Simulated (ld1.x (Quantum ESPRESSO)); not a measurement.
# A TM potential for tungsten, from input to tests

Aim: build the potential from the settings below, then test how well it stands in for the atom: other configurations, scattering, ghost states and the plane-wave cutoff that it needs.

Program: ld1.x (Quantum ESPRESSO) 7.5. Reference atom: PBE, scalar-relativistic, spherical and spin-unpolarised. All values are calculated.

**1. Settings**

The settings as typed:

| Item | Value |
| --- | --- |
| element | tungsten (W, Z = 74) |
| type | norm-conserving Troullier–Martins (Kleinman–Bylander form) |
| frozen core | [Xe] 4f14 |
| valence charge | 6 |
| reference configuration | 5d4 6s0 6p0 (charge +2) |
| partial waves | 6s (bound, empty): rc 2.05 bohr; 6p (bound, empty): rc 3.10 bohr; 5d (bound): rc 1.90 bohr |
| local potential | all-electron potential smoothed inside 1.55 bohr (lloc = -2) |
| core correction | Bessel-smoothed model core inside 1.90 bohr |

The nodes and maxima of the atom's own shells, from an earlier all-electron run, set the scale for the radii.

All-electron outer shells of the reference configuration (PBE, scalar-relativistic, ld1.x):

```
shell  level (eV)  outermost node (bohr)  outermost maximum (bohr)
   4f      -49.29                      –                      0.43
   5d      -19.88                   0.63                      1.47
   6s      -19.28                   1.27                      2.48
   6p      -12.99                   1.51                      3.11
   5f       -4.34                   0.90                      5.32
```

**2. Generating the potential**

Contents of W.in:

```
 &input
   title='W', zed=74., rel=1, dft='PBE', iswitch=3,
   config='[Xe] 4f14 5d4 6s0 6p0',
   nld=3, rlderiv=3.35, eminld=-3.0, emaxld=5.0, deld=0.02
 /
 &inputp
   pseudotype=2, tm=.true., lloc=-2, rcloc=1.55,
   nlcc=.true., new_core_ps=.true., rcore=1.90,
   file_pseudopw='W.UPF', file_wfcaegen='ae.wfc', file_wfcncgen='nc.wfc', file_beta='beta', file_chi='chi'
 /
3
6S  1  0   0.00   0.00  2.05  2.05  0.0
6P  2  1   0.00   0.00  3.10  3.10  0.0
5D  3  2   4.00   0.00  1.90  1.90  0.0
 &test
   configts(1)='5d4 6s0 6p0'
 /
```

Run with:

```console
$ ld1.x < W.in > W.out
```

The output, W.out (without the banner and most projector matrices):

```text
     Program LD1 v.7.5
     --------------------------- All-electron run ----------------------------

     W
     scalar relativistic calculation

     atomic number is 74.00
     dft =PBE   lsd =0 sic =0 latt =0  beta=0.20 tr2=1.0E-14
     Exchange-correlation= PBE
                           (   1   4   3   4   0   0   0)
     mesh =1273 r(mesh) =  99.08072 a.u. xmin = -7.00 dx = 0.01250
     1 Ry =  13.60569312 eV, c = 137.03599908

     n l     nl                  e(Ry)          e(Ha)          e(eV)
     1 0     1S 1( 2.00)     -5109.2247     -2554.6123    -69514.5431
     2 0     2S 1( 2.00)      -882.8080      -441.4040    -12011.2151
     2 1     2P 1( 6.00)      -772.1208      -386.0604    -10505.2384
     3 0     3S 1( 2.00)      -204.2277      -102.1138     -2778.6590
     3 1     3P 1( 6.00)      -171.4548       -85.7274     -2332.7612
     4 0     4S 1( 2.00)       -43.0716       -21.5358      -586.0191
     4 1     4P 1( 6.00)       -32.3236       -16.1618      -439.7848
     3 2     3D 1(10.00)      -133.7875       -66.8938     -1820.2720
     5 0     5S 1( 2.00)        -6.9935        -3.4968       -95.1520
     5 1     5P 1( 6.00)        -4.3584        -2.1792       -59.2991
     4 2     4D 1(10.00)       -18.7071        -9.3536      -254.5235
     4 3     4F 1(14.00)        -3.6229        -1.8114       -49.2918
     5 2     5D 1( 4.00)        -1.4612        -0.7306       -19.8810
     6 0     6S 1( 0.00)        -1.4174        -0.7087       -19.2846
     6 1     6P 1( 0.00)        -0.9551        -0.4776       -12.9953

     final scf error:  6.7E-15 reached in  31 iterations

     Etot =  -32283.230847 Ry,  -16141.615423 Ha, -439235.731921 eV

     Ekin =   35578.575131 Ry,   17789.287565 Ha,  484071.174984 eV
     Encl =  -79743.494040 Ry,  -39871.747020 Ha,-1084965.508470 eV
     Eh   =   12526.292180 Ry,    6263.146090 Ha,  170428.887365 eV
     Exc  =    -644.604117 Ry,    -322.302058 Ha,   -8770.285800 eV

     normalization and overlap integrals

     s(1S/1S) =  1.000000  <r> =   0.0183  <r2> =    0.0005  r(max) =   0.0115
     s(2S/2S) =  1.000000  <r> =   0.0776  <r2> =    0.0071  r(max) =   0.0653
     s(2P/2P) =  1.000000  <r> =   0.0694  <r2> =    0.0059  r(max) =   0.0541
     s(3S/3S) =  1.000000  <r> =   0.2010  <r2> =    0.0462  r(max) =   0.1842
     s(3P/3P) =  1.000000  <r> =   0.2013  <r2> =    0.0470  r(max) =   0.1842
     s(4S/4S) =  1.000000  <r> =   0.4495  <r2> =    0.2281  r(max) =   0.4204
     s(4P/4P) =  1.000000  <r> =   0.4780  <r2> =    0.2599  r(max) =   0.4419
     s(3D/3D) =  1.000000  <r> =   0.1824  <r2> =    0.0390  r(max) =   0.1490
     s(5S/5S) =  1.000000  <r> =   1.0673  <r2> =    1.2801  r(max) =   0.9593
     s(5P/5P) =  1.000000  <r> =   1.2474  <r2> =    1.7633  r(max) =   1.0870
     s(4D/4D) =  1.000000  <r> =   0.5113  <r2> =    0.3030  r(max) =   0.4531
     s(4F/4F) =  1.000000  <r> =   0.6077  <r2> =    0.4641  r(max) =   0.4310
     s(5D/5D) =  1.000000  <r> =   1.8770  <r2> =    4.1421  r(max) =   1.4673
     s(6S/6S) =  1.000000  <r> =   2.7963  <r2> =    8.7618  r(max) =   2.4804
     s(6P/6P) =  1.000000  <r> =   3.5109  <r2> =   13.8158  r(max) =   3.1063

     ------------------------ End of All-electron run ------------------------

     --------------------- Generating NC pseudopotential ---------------------

      Generating local potential from pseudized AE potential:
      Matching radius rcloc =   1.5500
      Enforcing V''(0)=0 (lloc=-2)

      Local pseudo, rcloc= 1.562 Estimated cut-off energy=    13.05 Ry

      Computing core charge for nlcc:

       r > 1.91 : true rho core
      Core charge pseudized with two Bessel functions
      Integrated core pseudo-charge :  10.57

      Wfc   6S  rcut= 2.056  Using Troullier-Martins method

      Wfc   6P  rcut= 3.068  Using Troullier-Martins method

      Wfc   5D  rcut= 1.908  Using Troullier-Martins method

     ------------------- End of pseudopotential generation -------------------

     [... the all-electron block is printed once more ...]


     Computing logarithmic derivative in   3.36930
     Computing logarithmic derivative in   3.36930
     Computing the partial wave expansion
     R is outside the sphere for l=    0 j= 0.00
     R is outside the sphere for l=    1 j= 0.00
     R is outside the sphere for l=    2 j= 0.00

     ---------------------- Testing the pseudopotential ----------------------

     W
     scalar relativistic calculation

     atomic number is 74.00   valence charge is  6.00
     dft =PBE   lsd =0 sic =0 latt =0  beta=0.20 tr2=1.0E-14
     mesh =1273 r(mesh) =  99.08072 xmin = -7.00 dx = 0.01250

     n l     nl             e AE (Ry)        e PS (Ry)    De AE-PS (Ry)
     3 2     5D   1( 4.00)       -1.46122       -1.46123        0.00000
     1 0     6S   1( 0.00)       -1.41739       -1.41739       -0.00000
     2 1     6P   1( 0.00)       -0.95514       -0.95514        0.00000

     eps = 5.2E-16  iter =  4

     Etot =  -32283.230847 Ry,  -16141.615423 Ha, -439235.731921 eV
     Etotps =   -27.853185 Ry,     -13.926592 Ha,    -378.961885 eV

     Ekin =      14.013909 Ry,       7.006954 Ha,     190.668944 eV
     Encl =     -30.142813 Ry,     -15.071407 Ha,    -410.113868 eV
     Ehrt =       7.712306 Ry,       3.856153 Ha,     104.931269 eV
     Ecxc =     -18.986670 Ry,      -9.493335 Ha,    -258.326803 eV
     (Ecc =     -14.598618 Ry,      -7.299309 Ha,    -198.624317 eV)
     Epseu=      -0.449917 Ry,      -0.224958 Ha,      -6.121427 eV

     ---------------------- End of pseudopotential test ----------------------
```

Run time: 1.9 s. Hardware: 1 thread of Neoverse-V1, shared host. This counts the later configuration tests of the new file too.

All-electron and pseudo partial waves u(r) = r·R(r), from the program's wave files:

| r (bohr) | 6p AE | 6p PS | 6s AE | 6s PS |
| --- | --- | --- | --- | --- |
| 0.155 | -0.1180 | 0.0021 | -0.1509 | 0.0478 |
| 0.310 | 0.1426 | 0.0083 | 0.1940 | 0.0920 |
| 0.465 | 0.1202 | 0.0188 | 0.0992 | 0.1295 |
| 0.620 | -0.0822 | 0.0339 | -0.1873 | 0.1586 |
| 0.775 | -0.2398 | 0.0536 | -0.3404 | 0.1803 |
| 0.930 | -0.2980 | 0.0785 | -0.3275 | 0.1984 |
| 1.085 | -0.2725 | 0.1087 | -0.2068 | 0.2189 |
| 1.240 | -0.1931 | 0.1445 | -0.0376 | 0.2491 |
| 1.395 | -0.0856 | 0.1860 | 0.1392 | 0.2958 |
| 1.550 | 0.0314 | 0.2329 | 0.3003 | 0.3639 |
| 1.705 | 0.1464 | 0.2842 | 0.4351 | 0.4505 |
| 1.860 | 0.2522 | 0.3387 | 0.5399 | 0.5411 |
| 2.015 | 0.3451 | 0.3943 | 0.6155 | 0.6155 |
| 2.170 | 0.4237 | 0.4483 | 0.6649 | 0.6649 |
| 2.325 | 0.4876 | 0.4980 | 0.6917 | 0.6917 |
| 2.480 | 0.5372 | 0.5407 | 0.6999 | 0.6999 |
| 2.635 | 0.5737 | 0.5745 | 0.6930 | 0.6930 |
| 2.790 | 0.5982 | 0.5983 | 0.6746 | 0.6746 |
| 2.945 | 0.6122 | 0.6122 | 0.6476 | 0.6476 |
| 3.100 | 0.6171 | 0.6171 | 0.6147 | 0.6147 |
| 3.255 | 0.6143 | 0.6143 | 0.5777 | 0.5777 |
| 3.410 | 0.6051 | 0.6051 | 0.5385 | 0.5385 |
| 3.565 | 0.5906 | 0.5906 | 0.4982 | 0.4982 |
| 3.720 | 0.5718 | 0.5718 | 0.4581 | 0.4581 |
| 3.875 | 0.5497 | 0.5497 | 0.4188 | 0.4188 |
| 4.030 | 0.5252 | 0.5252 | 0.3808 | 0.3808 |

**3. Testing the new file in other configurations**

Contents of W.test.in:

```
 &input
   title='W', zed=74., rel=1, dft='PBE', iswitch=2,
   config='[Xe] 4f14 5d4 6s0 6p0'
 /
 &test
   file_pseudo='W.UPF', nconf=8,
   configts(1)='5d4 6s0 6p0',
   configts(2)='5d4 6s2 6p0',
   configts(3)='5d4 6s1 6p0',
   configts(4)='5d3 6s0 6p0',
   configts(5)='5d3 6s2 6p0',
   configts(6)='5d2 6s0 6p0',
   configts(7)='5d5 6s0 6p0',
   configts(8)='5d4 6s1 6p1'
 /
```

Run with:

```console
$ ld1.x < W.test.in > W.test.out
```

W.test.out, the pseudopotential blocks, each with the warnings that came before it:

```text
     ---------------------- Testing the pseudopotential ----------------------

     W
     scalar relativistic calculation

     atomic number is 74.00   valence charge is  6.00
     dft =PBE   lsd =0 sic =0 latt =0  beta=0.20 tr2=1.0E-14
     mesh =1273 r(mesh) =  99.08072 xmin = -7.00 dx = 0.01250

     n l     nl             e AE (Ry)        e PS (Ry)    De AE-PS (Ry)
     3 2     5D   1( 4.00)       -1.46122       -1.46123        0.00000
     1 0     6S   1( 0.00)       -1.41739       -1.41739       -0.00000
     2 1     6P   1( 0.00)       -0.95514       -0.95514        0.00000

     eps = 5.3E-16  iter =  4

     Etot =  -32283.230847 Ry,  -16141.615423 Ha, -439235.731921 eV
     Etotps =   -27.853185 Ry,     -13.926592 Ha,    -378.961885 eV

     Ekin =      14.013909 Ry,       7.006954 Ha,     190.668944 eV
     Encl =     -30.142813 Ry,     -15.071407 Ha,    -410.113868 eV
     Ehrt =       7.712306 Ry,       3.856153 Ha,     104.931269 eV
     Ecxc =     -18.986670 Ry,      -9.493335 Ha,    -258.326803 eV
     (Ecc =     -14.598618 Ry,      -7.299309 Ha,    -198.624317 eV)
     Epseu=      -0.449917 Ry,      -0.224958 Ha,      -6.121427 eV

     ---------------------- End of pseudopotential test ----------------------

     Warning: n=2, l=1 expected 0 nodes, found 1
     ---------------------- Testing the pseudopotential ----------------------

     W
     [...]
     n l     nl             e AE (Ry)        e PS (Ry)    De AE-PS (Ry)
     3 2     5D   1( 4.00)       -0.32927       -0.32910       -0.00018
     1 0     6S   1( 2.00)       -0.41988       -0.41827       -0.00160
     2 1     6P   1( 0.00)       -0.10005       -0.10005        0.00000

     eps = 5.4E-15  iter = 12

     Etot =  -32285.036163 Ry,  -16142.518081 Ha, -439260.294495 eV
     Etotps =   -29.656889 Ry,     -14.828444 Ha,    -403.502525 eV
     dEtot_ae =      -1.805316 Ry
     dEtot_ps =      -1.803704 Ry,   Delta E=      -0.001612 Ry

     [...]
     ---------------------- End of pseudopotential test ----------------------

     ---------------------- Testing the pseudopotential ----------------------

     W
     [...]
     n l     nl             e AE (Ry)        e PS (Ry)    De AE-PS (Ry)
     3 2     5D   1( 4.00)       -0.86192       -0.86115       -0.00077
     1 0     6S   1( 1.00)       -0.89530       -0.89403       -0.00127
     2 1     6P   1( 0.00)       -0.50053       -0.50053        0.00000

     eps = 2.2E-15  iter =  9

     Etot =  -32284.383265 Ry,  -16142.191633 Ha, -439251.411371 eV
     Etotps =   -29.005257 Ry,     -14.502629 Ha,    -394.636630 eV
     dEtot_ae =      -1.152418 Ry
     dEtot_ps =      -1.152073 Ry,   Delta E=      -0.000346 Ry

     [...]
     ---------------------- End of pseudopotential test ----------------------

     ---------------------- Testing the pseudopotential ----------------------

     W
     [...]
     n l     nl             e AE (Ry)        e PS (Ry)    De AE-PS (Ry)
     3 2     5D   1( 3.00)       -2.28639       -2.30638        0.01999  !
     1 0     6S   1( 0.00)       -2.08186       -2.08554        0.00368
     2 1     6P   1( 0.00)       -1.53018       -1.53018        0.00000

     eps = 1.9E-15  iter =  5

     Etot =  -32281.365306 Ry,  -16140.682653 Ha, -439210.349951 eV
     Etotps =   -25.978767 Ry,     -12.989383 Ha,    -353.459130 eV
     dEtot_ae =       1.865540 Ry
     dEtot_ps =       1.874418 Ry,   Delta E=      -0.008877 Ry

     [...]
     ---------------------- End of pseudopotential test ----------------------

     ---------------------- Testing the pseudopotential ----------------------

     W
     [...]
     n l     nl             e AE (Ry)        e PS (Ry)    De AE-PS (Ry)
     3 2     5D   1( 3.00)       -0.99174       -1.00349        0.01175  !
     1 0     6S   1( 2.00)       -0.96542       -0.96437       -0.00106
     2 1     6P   1( 0.00)       -0.54328       -0.53928       -0.00400

     eps = 8.1E-15  iter =  7

     Etot =  -32284.387175 Ry,  -16142.193588 Ha, -439251.464568 eV
     Etotps =   -29.003456 Ry,     -14.501728 Ha,    -394.612127 eV
     dEtot_ae =      -1.156328 Ry
     dEtot_ps =      -1.150272 Ry,   Delta E=      -0.006057 Ry

     [...]
     ---------------------- End of pseudopotential test ----------------------

     ---------------------- Testing the pseudopotential ----------------------

     W
     [...]
     n l     nl             e AE (Ry)        e PS (Ry)    De AE-PS (Ry)
     3 2     5D   1( 2.00)       -3.19760       -3.25484        0.05724  !
     1 0     6S   1( 0.00)       -2.80919       -2.82040        0.01121  !
     2 1     6P   1( 0.00)       -2.17107       -2.17107        0.00000

     eps = 6.6E-15  iter =  5

     Etot =  -32278.630320 Ry,  -16139.315160 Ha, -439173.138561 eV
     Etotps =   -23.206035 Ry,     -11.603018 Ha,    -315.734198 eV
     dEtot_ae =       4.600527 Ry
     dEtot_ps =       4.647149 Ry,   Delta E=      -0.046622 Ry

     [...]
     ---------------------- End of pseudopotential test ----------------------

     ---------------------- Testing the pseudopotential ----------------------

     W
     [...]
     n l     nl             e AE (Ry)        e PS (Ry)    De AE-PS (Ry)
     3 2     5D   1( 5.00)       -0.74575       -0.74082       -0.00493
     1 0     6S   1( 0.00)       -0.83049       -0.83076        0.00027
     2 1     6P   1( 0.00)       -0.46085       -0.46085        0.00000

     eps = 5.4E-15  iter = 11

     Etot =  -32284.323829 Ry,  -16142.161914 Ha, -439250.602700 eV
     Etotps =   -28.942707 Ry,     -14.471353 Ha,    -393.785583 eV
     dEtot_ae =      -1.092982 Ry
     dEtot_ps =      -1.089522 Ry,   Delta E=      -0.003460 Ry

     [...]
     ---------------------- End of pseudopotential test ----------------------

     BEWARE! Errors in PS-KS equations
     ---------------------- Testing the pseudopotential ----------------------

     W
     [...]
     n l     nl             e AE (Ry)        e PS (Ry)    De AE-PS (Ry)
     3 2     5D   1( 4.00)       -0.43350       -0.86115        0.42765  !
     1 0     6S   1( 1.00)       -0.49664       -0.89403        0.39739  !
     2 1     6P   1( 1.00)       -0.15553       -0.15553        0.00000

     eps = 6.9E-15  iter = 39

     Etot =  -32284.705785 Ry,  -16142.352892 Ha, -439255.799470 eV
     Etotps =   -29.160783 Ry,     -14.580391 Ha,    -396.752664 eV
     dEtot_ae =      -1.474938 Ry
     dEtot_ps =      -1.307598 Ry,   Delta E=      -0.167339 Ry

     [...]
     ---------------------- End of pseudopotential test ----------------------
```

1 test gave no usable energy difference (5d4 6s1 6p1).

The tests as a table, with energies relative to 5d4 6s0 6p0. A star marks tests that logged a warning.

| valence configuration | charge | ΔE all-electron (eV) | error AE − PS (meV) |
| --- | --- | --- | --- |
| 5d4 6s2 6p0 * | 0 | -24.563 | -22 |
| 5d4 6s1 6p0 | +1 | -15.679 | -4.7 |
| 5d3 6s0 6p0 | +3 | 25.382 | -121 |
| 5d3 6s2 6p0 | +1 | -15.733 | -82 |
| 5d2 6s0 6p0 | +4 | 62.593 | -634 |
| 5d5 6s0 6p0 | +1 | -14.871 | -47 |

**4. Scattering by logarithmic derivatives**

Taken from the files of the generation run. The phase is arctan(r·u′/u) with u = r·R, unwrapped, with energies in Ry. A pole is an energy at which the radial function vanishes at the test radius. The pseudo phase is shifted by a multiple of π to meet the all-electron one at the reference energy. Levels narrower than the energy grid can be missing from the poles. The last column is the largest difference on the grid between −1 and +1 Ry.

| channel | radius (bohr) | reference (Ry) | poles AE | poles PS | window around the reference with phases within 0.05 rad (Ry) | largest difference near zero (rad) |
| --- | --- | --- | --- | --- | --- | --- |
| s | 3.37 | -1.42 | -0.67, 4.53 | -0.67, 3.83 | below 1.3 | 0.004 |
| p | 3.37 | -0.96 | 0.39 | -1.08, 0.47 | -1.0 to 2.8 | 0.016 |
| d | 3.37 | -1.46 | -1.31, 2.32 | -1.31, 2.30 | below 4.5 | 0.012 |

Phases (rad) along the scan:

| E (Ry) | p AE | p PS | d AE | d PS |
| --- | --- | --- | --- | --- |
| -3.00 | 1.340 | 4.476 | 1.355 | 1.355 |
| -2.52 | 1.295 | 4.430 | 1.316 | 1.316 |
| -2.04 | 1.215 | 4.346 | 1.226 | 1.226 |
| -1.56 | 1.021 | 4.141 | -0.177 | -0.178 |
| -1.08 | 0.152 | 2.094 | -1.722 | -1.722 |
| -0.60 | -1.163 | -1.147 | -1.890 | -1.891 |
| -0.12 | -1.453 | -1.439 | -2.175 | -2.177 |
| 0.36 | -1.565 | -1.552 | -3.302 | -3.314 |
| 0.84 | -1.638 | -1.624 | -4.303 | -4.308 |
| 1.32 | -1.706 | -1.690 | -4.545 | -4.547 |
| 1.80 | -1.798 | -1.777 | -4.646 | -4.648 |
| 2.28 | -1.988 | -1.959 | -4.708 | -4.710 |
| 2.76 | -2.759 | -2.790 | -4.757 | -4.760 |
| 3.24 | -4.137 | -4.225 | -4.807 | -4.811 |
| 3.72 | -4.459 | -4.506 | -4.871 | -4.879 |
| 4.20 | -4.571 | -4.606 | -4.986 | -5.007 |
| 4.68 | -4.629 | -4.660 | -5.336 | -5.447 |

**5. Cutoff and ghost test in a Bessel basis**

A separate test, outside the generator: the pseudo-atom's Hamiltonian at the reference potential is diagonalised in spherical Bessel functions j_l(qr) that vanish at 20 bohr, with q² up to the cutoff.

All-electron valence levels (Ry): 6s -1.4174, 6p -0.9551, 5d -1.4612. The lowest levels of each channel (Ry) by cutoff; the last column sums, over occupied levels, occupation times the distance from the level at 400 Ry. A positive value is a state of the box, at any cutoff.

| cutoff (Ry) | s #1 | s #2 | p #1 | p #2 | d #1 | f #1 | Σ f·Δε (mRy) |
| --- | --- | --- | --- | --- | --- | --- | --- |
| 8 | -1.8074 | -1.2578 | -0.9549 | -0.4034 | -1.1245 | -0.3190 | 1347.0 |
| 10 | -2.4031 | -1.3646 | -0.9551 | -0.4107 | -1.2191 | -0.3201 | 968.6 |
| 15 | -3.1651 | -1.4079 | -0.9551 | -0.8792 | -1.3620 | -0.3215 | 396.9 |
| 18 | -3.3473 | -1.4139 | -0.9895 | -0.9551 | -1.4212 | -0.3217 | 160.0 |
| 25 | -3.3828 | -1.4144 | -1.0736 | -0.9551 | -1.4532 | -0.3220 | 32.1 |
| 30 | -3.3835 | -1.4156 | -1.0799 | -0.9551 | -1.4596 | -0.3221 | 6.4 |
| 35 | -3.3864 | -1.4166 | -1.0807 | -0.9551 | -1.4610 | -0.3221 | 0.8 |
| 40 | -3.3879 | -1.4168 | -1.0807 | -0.9551 | -1.4612 | -0.3221 | 0.2 |
| 45 | -3.3880 | -1.4168 | -1.0809 | -0.9551 | -1.4612 | -0.3221 | 0.2 |
| 400 | -3.3887 | -1.4174 | -1.0812 | -0.9551 | -1.4612 | -0.3221 | 0.0 |

The sum stays within 10 mRy from 30 Ry and within 1 mRy from 35 Ry. The sum leaves out empty levels, which can need more. Ghost test: ghost states, bound below the all-electron valence or empty levels of the same l: s at -46.1 eV, p at -14.7 eV.

**6. What came out**

```
                                                quantity                                        value
               cutoffs for 10 and 1 mRy, occupied levels                              30 Ry and 35 Ry
                                            bound ghosts               s at -46.11 eV, p at -14.71 eV
                            largest test error (AE − PS)  -634 meV, for 5d2 6s0 6p0 (1 test unsolved)
largest phase difference near zero energy, channels read                                    0.016 rad
```

A bound ghost (s, p) makes it unfit for use: electrons can fall into a state that the atom doesn't have. By total energies transferability is poor: the largest error is 634 meV on 62.6 eV, for 5d2 6s0 6p0. That test lies far up in energy; among those under 40 eV, nearer to bonding, the largest error is 121 meV. Of the tests 1 gave no usable energy difference, which is a warning in itself. It counts as soft on the atom at that tolerance, with 30 Ry needed at the looser tolerance. Near zero energy the phases of the channels with partial waves agree within 0.016 rad. The pseudo curves have a pole with no partner nearby in the atom's: p at -1.08 Ry. These are tests on the free atom; a crystal test is still owed.
